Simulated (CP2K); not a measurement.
# PM6 run of WNF3 (SMILES [N]#[W]([F])([F])[F])

What is the vertical ionisation energy of WNF3 at PM6? 

Program for the calculation: CP2K 2026.2.

2 further runs of the same task are left out: 1 that didn't finish, 1 set aside as unsound or not needed.

### 1 Starting point

WNF3 has 5 atoms, charge 0, and is taken as a singlet. As SMILES, `[N]#[W]([F])([F])[F]`. Geometry: a GFN2-xTB relaxation, a rough one for these elements and not checked as a minimum.

Bond lengths: W1–N2 1.778 Å, W1–F3 1.869 Å, W1–F4 1.868 Å, W1–F5 1.869 Å. Angles: N2–W1–F3 114.3°, N2–W1–F4 103.6°, N2–W1–F5 114.3°, F3–W1–F4 84.1°, F3–W1–F5 131.4°, F4–W1–F5 84.0°.

### 2 Energy and forces at PM6

File job.inp:

```
&GLOBAL
  PROJECT_NAME job
  RUN_TYPE ENERGY_FORCE
  PRINT_LEVEL MEDIUM
&END GLOBAL

&FORCE_EVAL
  METHOD QS
  &DFT
    &QS
      METHOD PM6
      EPS_DEFAULT 1.0E-10
      &SE
        &COULOMB
          CUTOFF [angstrom] 50
          RC_RANGE [angstrom] 0
        &END COULOMB
        &EXCHANGE
          CUTOFF [angstrom] 50
          RC_RANGE [angstrom] 0
        &END EXCHANGE
      &END SE
    &END QS
    &POISSON
      PERIODIC NONE
      POISSON_SOLVER ANALYTIC
    &END POISSON
    &SCF
      SCF_GUESS ATOMIC
      EPS_SCF 1.0E-07
      MAX_SCF 30
      &OT
        MINIMIZER DIIS
        PRECONDITIONER FULL_SINGLE_INVERSE
      &END OT
      &OUTER_SCF
        EPS_SCF 1.0E-07
        MAX_SCF 5
      &END OUTER_SCF
    &END SCF
    &PRINT
      &MOMENTS
        PERIODIC F
        REFERENCE COM
        MAX_MOMENT 1
      &END MOMENTS
      &MO_CUBES
        NLUMO 5
        NHOMO -1
        WRITE_CUBE F
      &END MO_CUBES
      &HIRSHFELD OFF
      &END HIRSHFELD
    &END PRINT
  &END DFT
  &SUBSYS
    &CELL
      ABC 12.9 12.4 12.6
      PERIODIC NONE
    &END CELL
    &COORD
      W      0.176920    -0.304690     0.116800
      N     -0.011440     0.019940     1.855180
      F      1.725110     0.419320    -0.638830
      F     -0.667190     1.151090    -0.695190
      F     -1.223390    -1.285660    -0.637970
    &END COORD
    &TOPOLOGY
      &CENTER_COORDINATES
      &END CENTER_COORDINATES
    &END TOPOLOGY
  &END SUBSYS
  &PRINT
    &FORCES ON
    &END FORCES
  &END PRINT
&END FORCE_EVAL
```

Run with:

```bash
$ OMP_NUM_THREADS=1 cp2k.psmp -i job.inp > job.out 2>&1
```

The program printed:

```text
CP2K| version string:                                       CP2K version 2026.2
[...]
 GLOBAL| Method name                                                        CP2K
[...]
 GLOBAL| Run type                                                   ENERGY_FORCE
[...]
                             - Atoms:                                          5
[...]
                             - Spherical basis functions:                     25
[...]
 Number of electrons:                                                         32
[...]
     1 OT DIIS     0.80E-01    0.0     0.31277382       -60.4274363454 -6.04E+01
[...]
    30 OT DIIS     0.80E-01    0.0     0.00000009       -64.7624754903 -1.39E-12
  *** SCF run converged in    30 steps ***
  Core-core repulsion energy [eV]:                           2067.24936705154778
  Core Hamiltonian energy [eV]:                             -2957.60375427282952
  Two-electron integral energy [eV]:                        -1743.84438569330905
  Electronic energy [eV]:                                   -3829.52594711948359
  Total energy [eV]:                                        -1762.27658006793604
  Atomic reference energy [eV]:                              1764.68249057430990
  Heat of formation [kcal/mol]:                                55.48161870729925
[...]
 SE_DIPOLE| Moment [Debye]         -1.27456722       2.19430493       0.98631641
 SE_DIPOLE| Derivative [a.u.]       0.00000000       0.00000000       0.00000000
 *** WARNING in qs_scf_post_se.F:140 :: Printing of MO cube files not ***
 *** implemented for Semi-Empirical method.                           ***
 ENERGY| Total FORCE_EVAL ( QS ) energy [hartree]            -64.762475490321265
 FORCES| Atomic forces [hartree/bohr]
 FORCES|   Atom     x               y               z               |f|
 FORCES|      1 -2.24550951E-02  3.84469628E-02  2.01261746E-02   4.88616736E-02
 FORCES|      2  1.03890361E-02 -1.78201878E-02 -3.84873326E-02   4.36665311E-02
 FORCES|      3 -1.45095445E-03 -1.26929079E-02  9.31210479E-03   1.58091896E-02
 FORCES|      4  1.70796175E-03 -2.86095258E-03 -2.48763118E-04   3.34126714E-03
 FORCES|      5  1.18090518E-02 -5.07291450E-03  9.29781638E-03   1.58630878E-02
 FORCES| Sum    -8.32667268E-16 -4.44089210E-16  3.33066907E-16
 FORCES| Total atomic force                                       1.00074151E-15
[...]
```

It took 0.99 s on 1 thread of Arm Neoverse N1, shared host; peak memory 0.14 GiB.

### 3 The doublet cation at the same level

File job.inp:

```
&GLOBAL
  PROJECT_NAME job
  RUN_TYPE ENERGY_FORCE
  PRINT_LEVEL MEDIUM
&END

&FORCE_EVAL
  METHOD Quickstep
  &DFT
    CHARGE 1
    MULTIPLICITY 2
    UKS T
    ! Quickstep
    &QS
      METHOD PM6
      EPS_DEFAULT 1.0E-10
      &SE
        &COULOMB
          CUTOFF [angstrom] 50
          RC_RANGE [angstrom] 0
        &END
        &EXCHANGE
          CUTOFF [angstrom] 50
          RC_RANGE [angstrom] 0
        &END
      &END
    &END
    ! no periodic images
    &POISSON
      PERIODIC NONE
      POISSON_SOLVER ANALYTIC
    &END
    ! SCF settings
    &SCF
      SCF_GUESS ATOMIC
      EPS_SCF 1.0E-07
      MAX_SCF 100
      &DIAGONALIZATION
        ALGORITHM STANDARD
      &END
      &MIXING
        METHOD DIRECT_P_MIXING
        ALPHA 0.4
      &END
    &END
    &PRINT
      &MOMENTS
        PERIODIC F
        REFERENCE COM
        MAX_MOMENT 1
      &END
      &MO ON
        ENERGIES T
        OCCUPATION_NUMBERS T
        NDIGITS 6
        &EACH
          QS_SCF 0
        &END
        ADD_LAST NUMERIC
      &END
      &HIRSHFELD OFF
      &END
    &END
  &END
  &SUBSYS
    &CELL
      ABC [angstrom] 12.9 12.4 12.6
      PERIODIC NONE
    &END
    &COORD
      W      0.176920    -0.304690     0.116800
      N     -0.011440     0.019940     1.855180
      F      1.725110     0.419320    -0.638830
      F     -0.667190     1.151090    -0.695190
      F     -1.223390    -1.285660    -0.637970
    &END
    &TOPOLOGY
      &CENTER_COORDINATES
      &END
    &END
  &END
  &PRINT
    &FORCES ON
    &END
  &END
&END
```

Run with:

```bash
$ OMP_NUM_THREADS=1 cp2k.psmp job.inp > job.out
```

The program printed:

```text
CP2K| version string:                                       CP2K version 2026.2
[...]
 GLOBAL| Method name                                                        CP2K
[...]
 GLOBAL| Run type                                                   ENERGY_FORCE
[...]
                             - Atoms:                                          5
[...]
                             - Spherical basis functions:                     25
[...]
 Number of electrons:                                                         16
[...]
     1 P_Mix/Diag. 0.40E+00    0.0     0.43619730       -59.8766263794 -5.99E+01
[...]
    84 DIIS/Diag.  0.26E-07    0.0     0.00000005       -64.4262559257 -4.26E-14
  *** SCF run converged in    84 steps ***
  Core-core repulsion energy [eV]:                           2067.24936705154778
  Core Hamiltonian energy [eV]:                             -2888.59896355560295
  Two-electron integral energy [eV]:                        -1863.55596786117849
  Electronic energy [eV]:                                   -3820.37694748619197
  Total energy [eV]:                                        -1753.12758043464419
  Atomic reference energy [eV]:                              1764.68249057430990
  Heat of formation [kcal/mol]:                               266.46257908083487
[...]
 SE_DIPOLE| Moment [Debye]         -1.11097411       1.91434653      -0.77916726
 SE_DIPOLE| Derivative [a.u.]       0.00000000       0.00000000       0.00000000
 ENERGY| Total FORCE_EVAL ( QS ) energy [hartree]            -64.426255925688508
 FORCES| Atomic forces [hartree/bohr]
 FORCES|   Atom     x               y               z               |f|
 FORCES|      1 -1.37655831E-02  2.33875129E-02 -1.04758966E-01   1.08216948E-01
 FORCES|      2 -6.56917010E-04  1.22961094E-03  4.24348228E-02   4.24577162E-02
 FORCES|      3 -2.46181906E-02 -2.34092522E-02  2.62605141E-02   4.29378970E-02
 FORCES|      4  6.35544779E-03 -1.09062130E-02  9.82900755E-03   1.59983308E-02
 FORCES|      5  3.26852429E-02  9.69834135E-03  2.62346212E-02   4.30190455E-02
 FORCES| Sum     6.38378239E-16  6.66133815E-16  0.00000000E+00
 FORCES| Total atomic force                                       9.22638085E-16
[...]
```

Run time: 0.6 s. Hardware: 1 thread of Arm Neoverse N1, shared host; peak memory 0.14 GiB.

### 4 Summary of results

Level: PM6.

```
                                                 quantity           value
                               singlet WNF3: total energy    -64.76248 Eh
                              singlet WNF3: dipole moment          2.72 D
  singlet WNF3: heat of formation at this unrelaxed shape   55.5 kcal/mol
                   singlet WNF3: largest force on an atom      2.513 eV/Å
                             doublet cation: total energy    -64.42626 Eh
       doublet cation: HOMO energy (highest over α and β)       -14.75 eV
doublet cation: heat of formation at this unrelaxed shape  266.5 kcal/mol
                 doublet cation: largest force on an atom      5.565 eV/Å
       vertical ionisation energy (to the doublet cation)        9.149 eV
```

What this shows: Removing an electron at fixed nuclei costs 9.15 eV (211 kcal/mol). The largest force (singlet WNF3) is 2.51 eV/Å: the shape isn't a stationary point for this species at this level.
